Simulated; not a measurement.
**Nd(OMe)3 (C3H9NdO3): one state, many levels**

One table from this session's results is given with a row withheld; the runs are named, their logs left out.

Program: an electronic-structure code, Gaussian basis. Level of theory: as each input shows. These are calculated values, not measurements.

Plan: PBE-D4/def2-TZVP, r2SCAN-D4/def2-TZVP, HF/def2-TZVP, CAM-B3LYP-D4/def2-TZVP, PBE-D4/def2-SVP, PBE0-D4/def2-SVP, MP2/def2-TZVP.

2 further runs of the same task are left out: 2 set aside as unsound or not needed. Runs told in other sessions of the task aren't counted.

## The structure

The quartet was relaxed beforehand with PBE-D4/def2-SVP.

16 atoms, charge 0, spin multiplicity 4.

Atoms are counted from 1 here; the program's logs count them from 0.

Bond lengths: Nd1–O2 2.114 Å, Nd1–O7 2.114 Å, Nd1–O12 2.114 Å, O2–C3 1.388 Å, C3–H4 1.119 Å, C3–H5 1.119 Å, C3–H6 1.118 Å, O7–C8 1.388 Å, C8–H9 1.119 Å, C8–H10 1.118 Å, C8–H11 1.119 Å, O12–C13 1.388 Å, C13–H14 1.119 Å, C13–H15 1.119 Å, C13–H16 1.119 Å. Angles: O2–Nd1–O7 113.2°, O2–Nd1–O12 113.5°, O7–Nd1–O12 113.3°, Nd1–O2–C3 173.2°, O2–C3–H4 112.2°, O2–C3–H5 112.3°, O2–C3–H6 112.2°, H4–C3–H5 106.6°, H4–C3–H6 106.5°, H5–C3–H6 106.5°, Nd1–O7–C8 172.6°, O7–C8–H9 112.1°, O7–C8–H10 112.3°, O7–C8–H11 112.3°, H9–C8–H10 106.5°, H9–C8–H11 106.5°, H10–C8–H11 106.7°, Nd1–O12–C13 173.2° and more.

Nd takes a core potential in the def2 sets. No spin-orbit coupling is included.

PBE0-D4/def2-TZVP was run before; its log isn't repeated, and its numbers join the tables.

The first run:

start.molden holds the orbitals of an earlier run on this state, given as this run's starting guess.

in.yaml reads:

```yaml
crystal:
  periodic: [false, false, false]
  atoms:
    - {symbol: Nd, position_ang: [0.306198, -0.522619, -0.801084]}
    - {symbol: O, position_ang: [2.078710, 0.048944, 0.199412]}
    - {symbol: C, position_ang: [3.145426, 0.494537, 0.967565]}
    - {symbol: H, position_ang: [3.836103, 1.157726, 0.388472]}
    - {symbol: H, position_ang: [3.767101, -0.348622, 1.360084]}
    - {symbol: H, position_ang: [2.809739, 1.083770, 1.857026]}
    - {symbol: O, position_ang: [-0.771715, 1.115748, -1.590251]}
    - {symbol: C, position_ang: [-1.513447, 2.236073, -1.938380]}
    - {symbol: H, position_ang: [-1.491661, 2.428957, -3.040545]}
    - {symbol: H, position_ang: [-1.134376, 3.166192, -1.446437]}
    - {symbol: H, position_ang: [-2.590744, 2.138276, -1.653430]}
    - {symbol: O, position_ang: [-0.896044, -1.857813, 0.312507]}
    - {symbol: C, position_ang: [-1.701299, -2.612735, 1.154232]}
    - {symbol: H, position_ang: [-1.109023, -3.318796, 1.788214]}
    - {symbol: H, position_ang: [-2.439166, -3.234433, 0.587388]}
    - {symbol: H, position_ang: [-2.295792, -1.975203, 1.855217]}
basis:
  gaussian: {orbitals: def2-TZVP, initial_orbitals: start.molden}
magnetization: {spin_polarized: true, initial_magnetization: 3}
hamiltonian: {xc: pbe, dispersion: d4}
scf: {omitted_lower_state_checks: [starts]}
output: {orbitals: {seedname: orbitals}}
```

Launch:

```console
dft run in.yaml --threads 4 --pin off --events-out ev --progress --plain --max-ram 6963MiB
```

Among the steps run: PBE-D4/def2-TZVP; r2SCAN-D4/def2-TZVP; HF/def2-TZVP; CAM-B3LYP-D4/def2-TZVP; PBE-D4/def2-SVP; PBE0-D4/def2-SVP; MP2/def2-TZVP.

One table of the session follows, with a row left open; its other results are not shown here.

It belongs to the step «Levels side by side». 

| level | HOMO (eV) | LUMO (eV) | gap (eV) |
| --- | --- | --- | --- |
| HF/def2-TZVP | -10.75 | 0.28 | 11.02 |
| PBE-D4/def2-SVP | -4.27 | -3.10 | 1.17 |
| PBE-D4/def2-TZVP | -4.42 | -3.24 | 1.18 |
| r2SCAN-D4/def2-TZVP | -5.29 | -2.57 | 2.72 |
| PBE0-D4/def2-SVP | -6.85 | -1.25 | 5.60 |
| PBE0-D4/def2-TZVP | -7.07 | -1.35 | 5.71 |
| CAM-B3LYP-D4/def2-TZVP | ? | ? | ? |

**Question.** Estimate the row for CAM-B3LYP-D4/def2-TZVP.

**Answer.** HOMO (eV): -8.49; LUMO (eV): -0.75; gap (eV): 7.74. In the column «HOMO (eV)» it lies between HF/def2-TZVP (-10.75) and PBE0-D4/def2-TZVP (-7.07).

Cost: 8 timed runs behind this (inputs of 16 atoms) needed 24 s to 6.7 min of wall time each (median 2.6 min), on 4 threads of Arm Neoverse V2. Among them: PBE-D4/def2-SVP single point, 24 s; PBE0-D4/def2-SVP single point, 39 s; PBE-D4/def2-TZVP single point, 43 s; PBE0-D4/def2-TZVP single point, 4.8 min; r2SCAN-D4/def2-TZVP single point, 5.1 min; CAM-B3LYP-D4/def2-TZVP single point, 6.7 min. This isn't a like-for-like benchmark. The hosts were shared with other jobs. The program was a development build.
